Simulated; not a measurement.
# GaP (ordered beta-tin type): the structure under pressure, part 3 of 3

Aim: for GaP (ordered beta-tin type), follow the structure under pressure.

DFT PBEsol, scalar-relativistic, plane waves, PAW. Earlier steps stand in the parts before.

### Step 4. Cell and atoms relaxed at 12 GPa

It takes the final geometry of step 3.

input.yaml

```yaml
crystal:
  lattice:
    - [-2.3264285027, 2.3264285027, 1.281146307]
    - [2.3264285027, -2.3264285027, 1.281146307]
    - [2.3264285027, 2.3264285027, -1.281146307]
  atoms:
    - { symbol: Ga, position: [0.0, 0.0, 0.0] }
    - { symbol: P, position: [0.75, 0.25, 0.5] }
scf:
  occupations: { method: gaussian, width: 0.1 }
output:
  forces: true
  stress: true
  eigenvalues: true
hamiltonian:
  xc: pbesol
basis:
  ecutwfc: 500
kpoints:
  mp_grid: { grid: [16, 16, 16] }
relax:
  f_tol: 0.005
  max_steps: 60
  cell: { stress_tol: 0.05, p_target: 12 }
```

Run with:

```
$ dft run input.yaml --threads 4 --pin off --max-ram 10240MiB --backend cpu --events-out ev --progress --plain --runs-dir out
```

Output:

```text
Warning: RAYON_NUM_THREADS=4 ignored (pool sized by the plan → 4); use --threads N
Engine: dft, x86_64-unknown-linux-gnu
Pseudopotentials: kind: paw
Pseudopotential: Ga, paw, valence charge 13, recommended cutoff 420 eV (normal), Ga.paw
Pseudopotential: P, paw, valence charge 5, recommended cutoff 420 eV (normal), P.paw
Functional definition: PBEsol
  exchange = pbesol_x
  correlation = pbesol_c
Crystal: 2 atoms, lattice volume = 27.736 Å³
Basis set: ecut = 500 eV, 721 PW (Γ), exchange–correlation on 54×54×54 points (8 copies of the dense FFT grid, shifted against one another)
Bands: 13, of which v1, the nominal top of the filled ones, is band 9 counted from 1 (8 counted from 0)
Symmetry: 8 space group operations
Space group: I-4m2 (ITA 119), of the structure as read, at distance tolerance 3.0e-5 Å
k-points: 349 of 4096 (time reversal used)
Non-local potential: Ga, projectors of the file, l = 0: 2, l = 1: 2, l = 2: 3, l = 3: 1
Non-local potential: P, projectors of the file, l = 0: 2, l = 1: 2, l = 2: 2
PAW form: soft (Blöchl's): semilocal exchange-correlation on the pseudo side does not see the compensation charge
PAW frozen core: Ga, regenerated for the run's functional, and the local potential with it (the file was generated under x = pbe(κ = 0.804, μ = 0.2195149727645171), c = pbe(β = 0.06672455060314922))
PAW frozen core: P, regenerated for the run's functional, and the local potential with it (the file was generated under x = pbe(κ = 0.804, μ = 0.2195149727645171), c = pbe(β = 0.06672455060314922))
PAW one-centre angular grid: Ga, 590 points (default); XC on 64 Gauss nodes
PAW one-centre angular grid: P, 110 points (default); XC on 64 Gauss nodes
Initial density: superposition of atomic densities (neutral atoms: chi_scale 0, normalization atom), corrected by the library's trained network
Initial wavefunctions: pseudopotential atomic-orbital guess
Functional: x = pbesol(κ = 0.804, μ = 0.12345679012345678), c = pbesol(β = 0.046)
SCF iter   1: F=—  HF=-4483.061351 eV  |F-HF|=—  |Δ(HF+E_count)|=         —  Δρ=4.99e-3  dr2=8.52e-3  ethr=1.77e-3  ⟨swp⟩=5.7  Hψ=27730  notcnv=0
preconditioner: auto → none  [metal: Δε(μ)=0.024 eV  Ē_g=16.369 eV  σ=0.100 eV  W_gap=0.14  n_scr=4 (ndim 8)  ℏωp=29.9 eV  f_vac=0.000  D(μ)=0.40/eV (n_scr^D=0)  sad-step TF]
SCF iter   2: F=—  HF=-4483.058292 eV  |F-HF|=—  |Δ(HF+E_count)|=   3.06e-3  Δρ=2.91e-3  dr2=2.87e-3  ethr=4.73e-5  ⟨swp⟩=1.4  Hψ=8173  notcnv=0
SCF iter   3: F=—  HF=-4483.057434 eV  |F-HF|=—  |Δ(HF+E_count)|=   8.57e-4  Δρ=4.95e-4  dr2=6.75e-5  ethr=1.60e-5  ⟨swp⟩=2.0  Hψ=5712  notcnv=0
SCF iter   4: F=—  HF=-4483.057413 eV  |F-HF|=—  |Δ(HF+E_count)|=   2.12e-5  Δρ=2.02e-4  dr2=5.91e-6  ethr=3.75e-7  ⟨swp⟩=2.4  Hψ=6679  notcnv=0
SCF iter   5: F=—  HF=-4483.057413 eV  |F-HF|=—  |Δ(HF+E_count)|=   1.95e-7  Δρ=9.49e-5  dr2=2.85e-6  ethr=3.28e-8  ⟨swp⟩=2.0  Hψ=7625  notcnv=0
SCF iter   6: F=—  HF=-4483.057412 eV  |F-HF|=—  |Δ(HF+E_count)|=   1.82e-6  Δρ=2.72e-5  dr2=3.22e-7  ethr=1.58e-8  ⟨swp⟩=2.3  Hψ=6924  notcnv=0
SCF iter   7: F=-4483.057411 eV  HF=-4483.057411 eV  |F-HF|=1.82e-8  |Δ(HF+E_count)|=   1.86e-7  Δρ=4.73e-6  dr2=1.05e-8  ethr=5.56e-10  ⟨swp⟩=5.7  Hψ=21702  notcnv=0
SCF 1 converged in 7 iterations: F = -4483.057411 eV  dr2 = 1.05e-8
relax step   1: F+E_penalty+E_count = -4483.05741134 eV  Δ(F+E_penalty+E_count) = +0.000e0 eV  max|allowed force component| = 5.204e-17 eV/Å  Δτ_max = 0.0000 Å  P = +18.000 GPa  Ω = 27.736 Å³  (7 SCF iters, dr2 threshold 1.00e-7 eV, accepted)
Crystal: 2 atoms, lattice volume = 28.624 Å³
Basis set: ecut = 500 eV, 741 PW (Γ), exchange–correlation on 54×54×54 points (8 copies of the dense FFT grid, shifted against one another)
Initial density: handed on by an earlier stage of this run
Initial wavefunctions: those handed on with the density
iter 1 solved again at ethr=2.46e-6 eV; its pass at ethr=3.10e-3 eV (dr2=4.43e-4 eV) is discarded
SCF iter   1: F=—  HF=-4483.142900 eV  |F-HF|=—  |Δ(HF+E_count)|=         —  Δρ=1.47e-3  dr2=4.60e-4  ethr=2.46e-6  ⟨swp⟩=2.2  Hψ=33896  notcnv=0
preconditioner: auto → none  [metal: Δε(μ)=0.010 eV  Ē_g=16.211 eV  σ=0.100 eV  W_gap=0.06  n_scr=4 (ndim 8)  ℏωp=29.4 eV  f_vac=0.000  D(μ)=0.51/eV (n_scr^D=0)]
SCF iter   2: F=—  HF=-4483.142818 eV  |F-HF|=—  |Δ(HF+E_count)|=   8.21e-5  Δρ=5.99e-4  dr2=7.37e-5  ethr=2.46e-6  ⟨swp⟩=3.0  Hψ=7720  notcnv=0
SCF iter   3: F=—  HF=-4483.142815 eV  |F-HF|=—  |Δ(HF+E_count)|=   3.71e-6  Δρ=2.83e-4  dr2=2.17e-5  ethr=4.09e-7  ⟨swp⟩=2.0  Hψ=7647  notcnv=0
SCF iter   4: F=—  HF=-4483.142808 eV  |F-HF|=—  |Δ(HF+E_count)|=   6.77e-6  Δρ=4.42e-5  dr2=3.01e-7  ethr=1.20e-7  ⟨swp⟩=2.0  Hψ=7658  notcnv=0
SCF iter   5: F=-4483.142808 eV  HF=-4483.142808 eV  |F-HF|=1.70e-8  |Δ(HF+E_count)|=   4.64e-8  Δρ=8.58e-6  dr2=1.48e-8  ethr=1.11e-9  ⟨swp⟩=5.8  Hψ=22449  notcnv=0
SCF 2 converged in 5 iterations: F = -4483.142808 eV  dr2 = 1.48e-8
relax step   2: F+E_penalty+E_count = -4483.14280779 eV  Δ(F+E_penalty+E_count) = -8.540e-2 eV  max|allowed force component| = 5.725e-17 eV/Å  Δτ_max = 0.0000 Å  P = +12.961 GPa  Ω = 28.624 Å³  energy of the carried Pulay correction = -9.526e-5 eV  (5 SCF iters, dr2 threshold 2.00e-7 eV, accepted)
Crystal: 2 atoms, lattice volume = 28.803 Å³
iter 1 solved again at ethr=7.79e-8 eV; its pass at ethr=3.10e-3 eV (dr2=1.40e-5 eV) is discarded
SCF iter   1: F=—  HF=-4483.156792 eV  |F-HF|=—  |Δ(HF+E_count)|=         —  Δρ=2.80e-4  dr2=1.56e-5  ethr=7.79e-8  ⟨swp⟩=3.0  Hψ=33517  notcnv=0
preconditioner: auto → none  [metal: Δε(μ)=0.027 eV  Ē_g=16.161 eV  σ=0.100 eV  W_gap=0.15  n_scr=4 (ndim 8)  ℏωp=29.4 eV  f_vac=0.000  D(μ)=0.52/eV (n_scr^D=0)]
SCF iter   2: F=—  HF=-4483.156790 eV  |F-HF|=—  |Δ(HF+E_count)|=   2.81e-6  Δρ=1.16e-4  dr2=2.68e-6  ethr=7.79e-8  ⟨swp⟩=2.0  Hψ=7652  notcnv=0
SCF iter   3: F=—  HF=-4483.156790 eV  |F-HF|=—  |Δ(HF+E_count)|=   2.53e-7  Δρ=4.99e-5  dr2=8.28e-7  ethr=1.49e-8  ⟨swp⟩=2.0  Hψ=7520  notcnv=0
SCF iter   4: F=-4483.156789 eV  HF=-4483.156789 eV  |F-HF|=1.60e-9  |Δ(HF+E_count)|=   4.28e-7  Δρ=8.10e-6  dr2=1.09e-8  ethr=1.11e-9  ⟨swp⟩=4.0  Hψ=24949  notcnv=0
SCF 3 converged in 4 iterations: F = -4483.156789 eV  dr2 = 1.09e-8
relax step   3: F+E_penalty+E_count = -4483.15678941 eV  Δ(F+E_penalty+E_count) = -1.398e-2 eV  max|allowed force component| = 5.378e-17 eV/Å  Δτ_max = 0.0000 Å  P = +12.047 GPa  Ω = 28.803 Å³  energy of the carried Pulay correction = -1.140e-4 eV  (4 SCF iters, dr2 threshold 2.00e-7 eV, accepted)
Crystal: 2 atoms, lattice volume = 28.817 Å³
iter 1 solved again at ethr=5.15e-9 eV; its pass at ethr=3.10e-3 eV (dr2=9.28e-7 eV) is discarded
SCF iter   1: F=—  HF=-4483.157852 eV  |F-HF|=—  |Δ(HF+E_count)|=         —  Δρ=5.16e-5  dr2=1.02e-6  ethr=5.15e-9  ⟨swp⟩=2.9  Hψ=32615  notcnv=0
preconditioner: auto → none  [metal: Δε(μ)=0.028 eV  Ē_g=16.156 eV  σ=0.100 eV  W_gap=0.16  n_scr=4 (ndim 8)  ℏωp=29.3 eV  f_vac=0.000  D(μ)=0.53/eV (n_scr^D=0)]
SCF iter   2: F=—  HF=-4483.157851 eV  |F-HF|=—  |Δ(HF+E_count)|=   9.36e-7  Δρ=1.98e-5  dr2=1.05e-7  ethr=5.15e-9  ⟨swp⟩=2.0  Hψ=5392  notcnv=0
SCF iter   3: F=-4483.157851 eV  HF=-4483.157851 eV  |F-HF|=8.00e-9  |Δ(HF+E_count)|=   1.95e-8  Δρ=7.84e-6  dr2=1.62e-8  ethr=4.02e-10  ⟨swp⟩=5.4  Hψ=20820  notcnv=0
SCF 4 converged in 3 iterations: F = -4483.157851 eV  dr2 = 1.62e-8
relax step   4: F+E_penalty+E_count = -4483.15785074 eV  Δ(F+E_penalty+E_count) = -1.061e-3 eV  max|allowed force component| = 5.725e-17 eV/Å  Δτ_max = 0.0000 Å  P = +11.984 GPa  Ω = 28.817 Å³  energy of the carried Pulay correction = -1.154e-4 eV  (3 SCF iters, dr2 threshold 7.24e-8 eV, accepted)
iter 1 solved again at ethr=2.35e-8 eV; its pass at ethr=3.10e-3 eV (dr2=4.23e-6 eV) is discarded
SCF iter   1: F=—  HF=-4483.157865 eV  |F-HF|=—  |Δ(HF+E_count)|=         —  Δρ=1.05e-4  dr2=4.79e-6  ethr=2.35e-8  ⟨swp⟩=2.0  Hψ=30902  notcnv=0
preconditioner: auto → none  [metal: Δε(μ)=0.018 eV  Ē_g=16.155 eV  σ=0.100 eV  W_gap=0.10  n_scr=4 (ndim 8)  ℏωp=29.3 eV  f_vac=0.000  D(μ)=0.53/eV (n_scr^D=0)]
SCF iter   2: F=—  HF=-4483.157863 eV  |F-HF|=—  |Δ(HF+E_count)|=   2.08e-6  Δρ=3.97e-5  dr2=4.70e-7  ethr=2.35e-8  ⟨swp⟩=2.1  Hψ=5677  notcnv=0
SCF iter   3: F=—  HF=-4483.157862 eV  |F-HF|=—  |Δ(HF+E_count)|=   1.35e-7  Δρ=1.58e-5  dr2=6.85e-8  ethr=2.61e-9  ⟨swp⟩=2.0  Hψ=7674  notcnv=0
SCF iter   4: F=-4483.157862 eV  HF=-4483.157862 eV  |F-HF|=2.03e-9  |Δ(HF+E_count)|=   2.15e-8  Δρ=4.41e-6  dr2=2.53e-9  ethr=6.61e-11  ⟨swp⟩=6.0  Hψ=23710  notcnv=0
SCF 5 converged in 4 iterations: F = -4483.157862 eV  dr2 = 2.53e-9
relax step   5: F+E_penalty+E_count = -4483.15786236 eV  Δ(F+E_penalty+E_count) = -1.161e-5 eV  max|allowed force component| = 5.725e-17 eV/Å  Δτ_max = 0.0000 Å  P = +12.000 GPa  Ω = 28.817 Å³  energy of the carried Pulay correction = -1.152e-4 eV  (4 SCF iters, dr2 threshold 1.19e-8 eV, accepted)
Initial wavefunctions: pseudopotential atomic-orbital guess (no wavefunctions were taken with the density)
iter 1 solved again at ethr=6.23e-7 eV; its pass at ethr=3.10e-3 eV (dr2=1.12e-4 eV) is discarded
SCF iter   1: F=—  HF=-4483.157988 eV  |F-HF|=—  |Δ(HF+E_count)|=         —  Δρ=1.58e-4  dr2=2.24e-7  ethr=6.23e-7  ⟨swp⟩=2.3  Hψ=39005  notcnv=0
eigensolver tolerance schedule: the retry pair's looser diagonalisation over-reported the residual by 499.99 of it (diagonalisation noise at 0.11 of the residual, at the tolerance the schedule requests for it); recorded, not acted on — ethr = c·dr2/N_el stays at c = 1.0e-1
preconditioner: auto → none  [metal: Δε(μ)=0.019 eV  Ē_g=16.156 eV  σ=0.100 eV  W_gap=0.11  n_scr=4 (ndim 8)  ℏωp=29.3 eV  f_vac=0.000  D(μ)=0.53/eV (n_scr^D=0)]
SCF iter   2: F=—  HF=-4483.157991 eV  |F-HF|=—  |Δ(HF+E_count)|=   2.78e-6  Δρ=8.02e-5  dr2=8.02e-8  ethr=1.24e-9  ⟨swp⟩=2.0  Hψ=7473  notcnv=0
SCF iter   3: F=—  HF=-4483.157992 eV  |F-HF|=—  |Δ(HF+E_count)|=   1.09e-6  Δρ=1.05e-5  dr2=1.12e-8  ethr=4.46e-10  ⟨swp⟩=2.0  Hψ=7389  notcnv=0
SCF iter   4: F=—  HF=-4483.157992 eV  |F-HF|=—  |Δ(HF+E_count)|=   1.08e-9  Δρ=2.24e-6  dr2=1.74e-10  ethr=6.23e-11  ⟨swp⟩=2.0  Hψ=7695  notcnv=0
SCF iter   5: F=-4483.157992 eV  HF=-4483.157992 eV  |F-HF|=1.18e-10  |Δ(HF+E_count)|=  6.59e-10  Δρ=8.37e-7  dr2=1.17e-11  ethr=1.00e-12  ⟨swp⟩=7.2  Hψ=24230  notcnv=0
SCF 6 converged in 5 iterations: F = -4483.157992 eV  dr2 = 1.17e-11
relax step   6: F+E_penalty+E_count = -4483.15799224 eV  Δ(F+E_penalty+E_count) = -1.299e-4 eV  max|allowed force component| = 5.725e-17 eV/Å  Δτ_max = 0.0000 Å  P = +12.004 GPa  Ω = 28.817 Å³  stress off target by 5.34e-3 GPa  SCF on the basis re-selected at this cell (its energy is not comparable with the rows above)  (5 SCF iters)
basis re-selected at this cell: Δ(F+E_penalty+E_count) = -1.299e-4 eV, ΔP = +0.004 GPa vs the last step (what re-selecting the basis moved, of the pressure what is left beyond the Pulay correction that the steps carried, after the strain that the cell walked since its last selection, with what the two solves' SCF thresholds leave and, on support functions, any second-order correction that the steps lacked; it is no measure of the basis error at this ecutwfc). This SCF's stress stands 5.34e-3 GPa from its target on what of the cell is left free (relax.cell.stress_tol is 5.00e-2 GPa) and its largest allowed force component is 5.72e-17 eV/Å (relax.f_tol is 5.00e-3 eV/Å): within both
SCF converged after 5 iterations
Free energy (F): -4483.157992 eV
Harris-Foulkes:  -4483.157992 eV  (|F-HF|=1.18e-10)
Internal energy: -4483.155360 eV  (E = F + TS)
E sigma→0 (E₀):  -4483.156676 eV
Entropy (-TS):   -0.002632 eV (-1.316 meV/atom)
Fermi energy:    12.359011 eV
--- Per-component energies (eV) ---
  E_band       = 21.334137
  E_kinetic    = 189.971859
  E_local      = -1872.664873  (includes V_loc(G=0)·N_el)
  E_nonlocal   = 459.285784
  E_hartree    = 891.712753
  E_xc         = -132.255405
  E_vxc        = -122.338089  (∫ρ·V_xc dr)
  E_paw        = -2502.133154  (= ΣΔE_a)
  E_vpaw       = -416.346068  (= ΣTr[D̂ρ^β])
  E_aug_tail   = -0.000041  (compensation charges beyond the density's cutoff)
  E_ewald      = -1517.981357
  E_core_change = 0.909074  (= ΣΔE_core)
  E_smearing   = -0.002632  (= −TS)
  E_closure    = 0.000000  (closes the sum)
  Σ components = -4483.157992   (vs F -4483.157992, Δ=0.00e0)
--- Forces (eV/Å), atoms counted from 1 ---
  atom   1  Ga     0.00000000     0.00000000     0.00000000
  atom   2  P     -0.00000000     0.00000000     0.00000000
  max |Σ_I F_I| component: 1.08e-16 eV/Å
--- Stress (GPa, compression-positive) ---
       12.003731       0.000000       0.000000
        0.000000      12.003731       0.000000
        0.000000       0.000000      12.005342
  P = ⅓ Tr σ = 12.0043 GPa (120.043 kbar)
--- Band table (eV; the first three rows and the last of 349) ---
  k-point 0: bands = ["-3.2199", "-2.8619", "-2.8190", "-2.7972", "-2.6671", "-2.6671", "9.2159", "9.2159", "9.9740", "15.1454", "18.2027", "22.0232", "22.0232"]
  k-point 1: bands = ["-3.2084", "-2.8598", "-2.8220", "-2.7651", "-2.6661", "-2.6631", "8.3459", "9.2683", "10.7181", "15.3837", "18.1570", "21.0035", "21.7235"]
  k-point 2: bands = ["-3.1838", "-2.8544", "-2.8303", "-2.6983", "-2.6631", "-2.6119", "7.1511", "9.4238", "11.5451", "16.0747", "18.0170", "19.7786", "21.0526"]
  k-point 348: bands = ["-3.2466", "-3.1496", "-2.7020", "-2.6446", "-2.6446", "1.5928", "5.0158", "5.0158", "5.3854", "16.8199", "18.9985", "25.1188", "25.1188"]
--- Relaxed structure (5 steps of the walk, 5 accepted, 1 SCFs on fresh bases) ---
  F+E_penalty+E_count = -4483.15799224 eV   max|allowed force component| = 5.725e-17 eV/Å   (the final SCF, on the basis selected at the relaxed cell)
  cell:  # Å, volume = 28.8171 Å³
    - [-2.3514339964025543, 2.3514339964025543, 1.3029403856464317]
    - [2.3514339964025543, -2.3514339964025543, 1.3029403856464317]
    - [2.3514339964025543, 2.3514339964025543, -1.3029403856464317]
  atoms:
    - { symbol: Ga, position: [3.4207355806683504e-36, -1.3452535317535327e-34, -1.3110461759468491e-34] }
    - { symbol: P, position: [0.75, 0.25, 0.5] }
```

Wall time 56 s (4 threads of Intel Xeon at 2.70GHz, shared host); peak memory 0.58 GiB.

Relaxation path:

| step | energy from step 1 (eV/cell) | largest force component (eV/Å) | pressure (GPa) | volume (Å³) |
| --- | --- | --- | --- | --- |
| 1 | 0.0000 | 0.0000 | 18.00 | 27.74 |
| 2 | -0.0854 | 0.0000 | 12.96 | 28.62 |
| 3 | -0.0994 | 0.0000 | 12.05 | 28.80 |
| 4 | -0.1004 | 0.0000 | 11.98 | 28.82 |
| 5 | -0.1005 | 0.0000 | 12.00 | 28.82 |
| 6 | -0.1006 | 0.0000 | 12.00 | 28.82 |

Step 1 is the start. Step 6 repeats the geometry before it on a plane-wave basis chosen anew for that cell, so its energy need not be comparable with the rows above.

Lengths and angles in the start's conventional setting:

«Before» is this run's own start.

|  | before | after | change |
| --- | --- | --- | --- |
| a (Å) | 4.653 | 4.703 | +1.1 % |
| b (Å) | 4.653 | 4.703 | +1.1 % |
| c (Å) | 2.562 | 2.606 | +1.7 % |
| volume (Å³/atom) | 13.87 | 14.41 | +3.9 % |
| shortest distance (Å) | 2.413 | 2.440 | +1.1 % |
| space group (0.01 Å) | I-4m2 | I-4m2 | same |

The run keeps the 8 symmetry operations of the start, so it could not have lowered the symmetry.

### Step 5. The runs side by side

What follows sums up all 3 parts.

```
step  volume (Å³/atom)  pressure (GPa)  energy above the lowest (meV/atom)  gap on the mesh (eV)  time
   2             13.42            24.0                               108.6                  0.00  63 s
   3             13.87            18.0                                50.2                  0.00  54 s
   4             14.41            12.0                                 0.0                  0.00  56 s
```

In words: From 12 to 24 GPa the volume falls by 6.9 %; both ends are metals on the mesh. The space group stays I-4m2, which the runs' symmetry holds.
